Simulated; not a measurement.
# Nb3As2: one candidate of a structure search, part 4 of 4

Where does this trial cell of Nb3As2 go when cell and atoms are let free?

DFT PBE, scalar-relativistic, plane waves, PAW.

### Step 6. Variant: dispersion d3bjatm, occupations.method fermi_dirac, occupations.width 0.05

Contents of input.yaml:

```yaml
crystal:
  lattice:
    - [4.7517795931, 0.0, 0.0]
    - [0.0, 4.7517795931, 0.0]
    - [0.0, 0.0, 4.7517795931]
  atoms:
    - { symbol: Nb, position: [0.0, 0.5, 0.5] }
    - { symbol: Nb, position: [0.5, 0.0, 0.5] }
    - { symbol: Nb, position: [0.5, 0.5, 0.0] }
    - { symbol: As, position: [0.5, 0.5, 0.5] }
    - { symbol: As, position: [0.0, 0.0, 0.0] }
basis:
  ecutwfc: 420
kpoints:
  mp_grid: { grid: [8, 8, 8] }
hamiltonian:
  xc: pbe
  dispersion: d3bjatm
scf:
  occupations: { method: fermi_dirac, width: 0.05 }
output:
  forces: true
  eigenvalues: true
  stress: true
```

The run is started by

```sh
> dft run input.yaml --threads 1 --pin off --max-ram 2560MiB --backend cpu --events-out ev --progress --plain --runs-dir out
```

Log (excerpt; [...] marks lines left out):

```text
Warning: RAYON_NUM_THREADS=1 ignored (pool sized by the plan → 1); use --threads N
[...]
Pseudopotentials: kind: paw
Pseudopotential: Nb, paw, valence charge 13, recommended cutoff 420 eV (normal), Nb.paw
Pseudopotential: As, paw, valence charge 15, recommended cutoff 420 eV (normal), As.paw
Functional definition: PBE
[...]
Crystal: 5 atoms, lattice volume = 107.292 Å³
[...]
  atom   2  Nb    -0.00000000    -0.00000000     0.00000000
  atom   3  Nb    -0.00000000    -0.00000000     0.00000000
  atom   4  As     0.00000000    -0.00000000     0.00000000
  atom   5  As    -0.00000000     0.00000000     0.00000000
[...]
--- Stress (GPa, compression-positive) ---
       -3.499004       0.000000       0.000000
       -0.000000      -3.499004       0.000000
        0.000000       0.000000      -3.499004
  P = ⅓ Tr σ = -3.4990 GPa (-34.990 kbar)
--- Band table (eV; the first three rows and the last of 35) ---
[...]
```

It took 5.3 s on 1 thread of Intel Xeon Platinum 8375C at 2.90GHz (Ice Lake), shared host; peak memory 0.48 GiB.

```
    run     ending                                                   energy change  pressure (GPa)  gap (eV)  force (eV/Å)  cycles   time
 step 5  converged                                                               0             0.0      0.00          0.00       -   27 s
variant  converged  -489.9 meV/atom (σ→0) (dispersion and other settings together)            -3.5      0.00          0.00       7  5.3 s
```

Changing the dispersion term and smearing moves the energy by -489.9 meV/atom (σ→0 values), and the pressure goes from 0.0 to -3.5 GPa.

### Step 7. Results

This closing draws on all 4 parts. Changes of volume or cell count from the first structure of part 1.

```
                              quantity                                                                      value
symmetry at the end (tolerance 0.05 Å)                                                space group Pm-3m (No. 221)
                     conventional cell  a = 4.752 Å, b = 4.752 Å, c = 4.752 Å, α = 90.00°, β = 90.00°, γ = 90.00°
                                volume                                                              21.46 Å³/atom
              energy over the elements                                                              +0.77 eV/atom
                       gap on the mesh                                                               none (metal)
```

What this shows: The symmetry goes from space group P4/mmm (No. 123) to space group Pm-3m (No. 221), and the volume per atom shrinks by 6.7 % from the first guess. The formation energy is positive, so the separate elements lie lower. No finished test with a distortion of lower symmetry is shown, so the end may be a saddle point. Other magnetic orders were not searched.
